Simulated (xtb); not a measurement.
**GFN0-xTB run of C3H8BO− (SMILES O[BH2-]C1CC1)**

What is the vertical singlet–triplet gap of C3H8BO− at GFN0-xTB? 

The calculation is run with xtb 6.7.1.

### Step 1. The system as given

C3H8BO− has 13 atoms, charge -1, and is taken as a singlet. SMILES: `O[BH2-]C1CC1`. The coordinates come from a GFN2-xTB relaxation. This is one conformer, not always the lowest.

Bond lengths: O1–B2 1.513 Å, B2–C3 1.630 Å, C3–C4 1.500 Å, C3–C5 1.500 Å, C4–C5 1.498 Å, O1–H6 0.956 Å, B2–H7 1.243 Å, B2–H8 1.238 Å, C3–H9 1.090 Å, C4–H10 1.087 Å, C4–H11 1.082 Å, C5–H12 1.083 Å, C5–H13 1.088 Å. Some angles: O1–B2–C3 107.8°, B2–C3–C4 122.7°, B2–C3–C5 121.8°, C4–C3–C5 59.9°, C3–C4–C5 60.1°, C3–C5–C4 60.0°, O1–B2–H7 109.8°, O1–B2–H8 110.4°, C3–B2–H7 109.5°, C3–B2–H8 110.8°.

### Step 2. Energy and forces at GFN0-xTB

coord reads:

```
$coord angs
    -1.5345600     1.7891700     0.2951900  O
    -0.6134900     0.7502900     0.8966000  B
     0.4097200     0.2562700    -0.2719100  C
     0.1113200    -0.9060500    -1.1725600  C
     1.1990000    -1.0138100    -0.1480400  C
    -2.1351500     2.0423300     0.9949500  H
     0.0351100     1.2521000     1.8302500  H
    -1.2675800    -0.2025800     1.3404400  H
     0.9502500     1.0628900    -0.7666700  H
     0.3989000    -0.8740900    -2.2207400  H
    -0.8011300    -1.4608300    -0.9989200  H
     1.0187100    -1.6395600     0.7167600  H
     2.2289000    -1.0561400    -0.4953400  H
$end
```

Run with:

```console
xtb coord -c -1 --json --gfn 0 --grad --parallel 1 > xtb.out 2> xtb.err
```

The program printed:

```text
* xtb version 6.7.1
[...]
          :  # basis functions                  36          :
[...]
          :  # electrons                        30          :
[...]
 Zeroth order Hamiltonian       ...        0 min,  0.000 sec ( 10.764%)
[...]
         ::                     SUMMARY                     ::
         :::::::::::::::::::::::::::::::::::::::::::::::::::::
         :: total energy             -16.811614929792 Eh    ::
         :: gradient norm              0.031620898363 Eh/a0 ::
         :: HOMO-LUMO gap              6.944792038404 eV    ::
         ::.................................................::
         :: H0 energy                -15.817415319027 Eh    ::
         :: repulsion energy           0.194674978795 Eh    ::
         :: electrostat energy        -1.159610048076 Eh    ::
         :: -> Gsolv                   0.000000000000 Eh    ::
         ::    -> Gsasa                0.000000000000 Eh    ::
         ::    -> Gshift               0.000000000000 Eh    ::
         :: dispersion energy         -0.003553570594 Eh    ::
         :: short-range corr.         -0.025710970891 Eh    ::
         :: add. restraining           0.000000000000 Eh    ::
         :: total charge              -1.000000000000 e     ::
         :::::::::::::::::::::::::::::::::::::::::::::::::::::
[...]
        15        2.0000           -0.4177145             -11.3666 (HOMO)
        16                         -0.1624981              -4.4218 (LUMO)
[...]
     #   Z          covCN         q      C6AA      α(0)
     1   8 O        1.577    -0.638    25.953     6.888
     2   5 B        3.462    -0.103    39.447    10.210
     3   6 C        3.769     0.080    21.590     6.702
     4   6 C        3.804    -0.192    27.156     7.509
     5   6 C        3.804    -0.247    28.486     7.691
     6   1 H        0.806     0.194     1.148     1.683
     7   1 H        0.898    -0.022     3.472     2.916
     8   1 H        0.902    -0.004     3.137     2.771
     9   1 H        0.925    -0.030     3.638     2.983
    10   1 H        0.925    -0.022     3.464     2.911
    11   1 H        0.925     0.003     2.999     2.708
    12   1 H        0.925    -0.001     3.081     2.745
    13   1 H        0.925    -0.018     3.397     2.882
[...]
     #   Z sym  total        # sym  WBO       # sym  WBO       # sym  WBO
 ---------------------------------------------------------------------------
     1   8 O    1.790 --     6 H    0.988     2 B    0.764
     2   5 B    3.342 --     3 C    0.866     8 H    0.843     7 H    0.839
                             1 O    0.764
     3   6 C    3.813 --     9 H    0.983     5 C    0.983     4 C    0.981
                             2 B    0.866
     4   6 C    3.947 --     5 C    0.994     3 C    0.981    10 H    0.981
                            11 H    0.979
     5   6 C    3.947 --     4 C    0.994     3 C    0.983    13 H    0.981
                            12 H    0.979
     6   1 H    0.991 --     1 O    0.988
     7   1 H    0.858 --     2 B    0.839
     8   1 H    0.854 --     2 B    0.843
     9   1 H    0.993 --     3 C    0.983
[...]
          | TOTAL ENERGY              -16.811614929792 Eh   |
          | GRADIENT NORM               0.031620898363 Eh/α |
          | HOMO-LUMO GAP               6.944792038404 eV   |
           -------------------------------------------------
[...]
```

Standard error:

```text
normal termination of xtb
```

Wall time 0.025 s (1 thread of Intel Xeon Platinum 8488C (Sapphire Rapids), shared host).

### Step 3. The triplet at the same level

start.xyz reads:

```xyz
13

O     -1.53456     1.78917     0.29519
B     -0.61349     0.75029     0.89660
C      0.40972     0.25627    -0.27191
C      0.11132    -0.90605    -1.17256
C      1.19900    -1.01381    -0.14804
H     -2.13515     2.04233     0.99495
H      0.03511     1.25210     1.83025
H     -1.26758    -0.20258     1.34044
H      0.95025     1.06289    -0.76667
H      0.39890    -0.87409    -2.22074
H     -0.80113    -1.46083    -0.99892
H      1.01871    -1.63956     0.71676
H      2.22890    -1.05614    -0.49534
```

Run with:

```console
xtb --grad --json --gfn 0 --chrg -1 -u 2 -- start.xyz > out.txt
```

The program printed:

```text
* xtb version 6.7.1
[...]
          :  # basis functions                  36          :
[...]
          :  # electrons                        30          :
[...]
 Zeroth order Hamiltonian       ...        0 min,  0.000 sec ( 10.443%)
[...]
         ::                     SUMMARY                     ::
         :::::::::::::::::::::::::::::::::::::::::::::::::::::
         :: total energy             -16.556398844561 Eh    ::
         :: gradient norm              0.082754747626 Eh/a0 ::
         :: HOMO-LUMO gap              0.454516705621 eV    ::
         ::.................................................::
         :: H0 energy                -15.562199233796 Eh    ::
         :: repulsion energy           0.194674978795 Eh    ::
         :: electrostat energy        -1.159610048076 Eh    ::
         :: -> Gsolv                   0.000000000000 Eh    ::
         ::    -> Gsasa                0.000000000000 Eh    ::
         ::    -> Gshift               0.000000000000 Eh    ::
         :: dispersion energy         -0.003553570594 Eh    ::
         :: short-range corr.         -0.025710970891 Eh    ::
         :: add. restraining           0.000000000000 Eh    ::
         :: total charge              -1.000000000000 e     ::
         :::::::::::::::::::::::::::::::::::::::::::::::::::::
[...]
        16        0.9998           -0.1624981              -4.4218 (HOMO)
        17        0.0002           -0.1457949              -3.9673 (LUMO)
[...]
     #   Z          covCN         q      C6AA      α(0)
     1   8 O        1.577    -0.638    25.953     6.888
     2   5 B        3.462    -0.103    39.447    10.210
     3   6 C        3.769     0.080    21.590     6.702
     4   6 C        3.804    -0.192    27.156     7.509
     5   6 C        3.804    -0.247    28.486     7.691
     6   1 H        0.806     0.194     1.148     1.683
     7   1 H        0.898    -0.022     3.472     2.916
     8   1 H        0.902    -0.004     3.137     2.771
     9   1 H        0.925    -0.030     3.638     2.983
    10   1 H        0.925    -0.022     3.464     2.911
    11   1 H        0.925     0.003     2.999     2.708
    12   1 H        0.925    -0.001     3.081     2.745
    13   1 H        0.925    -0.018     3.397     2.882
[...]
     #   Z sym  total        # sym  WBO       # sym  WBO       # sym  WBO
 ---------------------------------------------------------------------------
     1   8 O    2.022 --     6 H    0.972     2 B    0.795     7 H    0.115
     2   5 B    3.390 --     3 C    0.878     1 O    0.795     8 H    0.785
                             7 H    0.766     6 H    0.130
     3   6 C    3.809 --     9 H    0.982     4 C    0.956     5 C    0.949
                             2 B    0.878
     4   6 C    3.943 --    10 H    0.980    11 H    0.979     5 C    0.978
                             3 C    0.956
     5   6 C    3.938 --    13 H    0.979     4 C    0.978    12 H    0.977
                             3 C    0.949
     6   1 H    1.220 --     1 O    0.972     2 B    0.130
     7   1 H    0.903 --     2 B    0.766     1 O    0.115
     8   1 H    0.892 --     2 B    0.785
     9   1 H    0.993 --     3 C    0.982
[...]
          | TOTAL ENERGY              -16.556398844561 Eh   |
          | GRADIENT NORM               0.082754747626 Eh/α |
          | HOMO-LUMO GAP               0.454516705621 eV   |
           -------------------------------------------------
[...]
```

Standard error:

```text
normal termination of xtb
```

Run time: 0.029 s. Hardware: 1 thread of Intel Xeon Platinum 8488C (Sapphire Rapids), shared host.

### Step 4. Outcome

At GFN0-xTB:

```
                                        quantity         value
                           singlet: total energy  -16.81161 Eh
                            singlet: HOMO energy     -11.37 eV
                            singlet: LUMO energy      -4.42 eV
                          singlet: HOMO–LUMO gap       6.94 eV
                      singlet: dispersion energy  -9.33 kJ/mol
               singlet: largest force on an atom    1.212 eV/Å
         singlet: mean polarisability (D4 model)    60.6 bohr³
                           triplet: total energy  -16.55640 Eh
            triplet: HOMO energy (partly filled)      -4.42 eV
                            triplet: LUMO energy      -3.97 eV
                      triplet: dispersion energy  -9.33 kJ/mol
               triplet: largest force on an atom    2.768 eV/Å
         triplet: mean polarisability (D4 model)    60.6 bohr³
vertical energy of the triplet above the singlet      6.945 eV
```

In words: The method runs without spin polarisation, so open shells lack the exchange term that lowers high spin: such gaps come out too high and can have the wrong sign. The largest force (singlet) is 1.21 eV/Å: the shape isn't a stationary point for this species at this level. At this shape the triplet lies 6.94 eV (670 kJ/mol) above the singlet. For an anion a state so high probably lies above electron detachment.
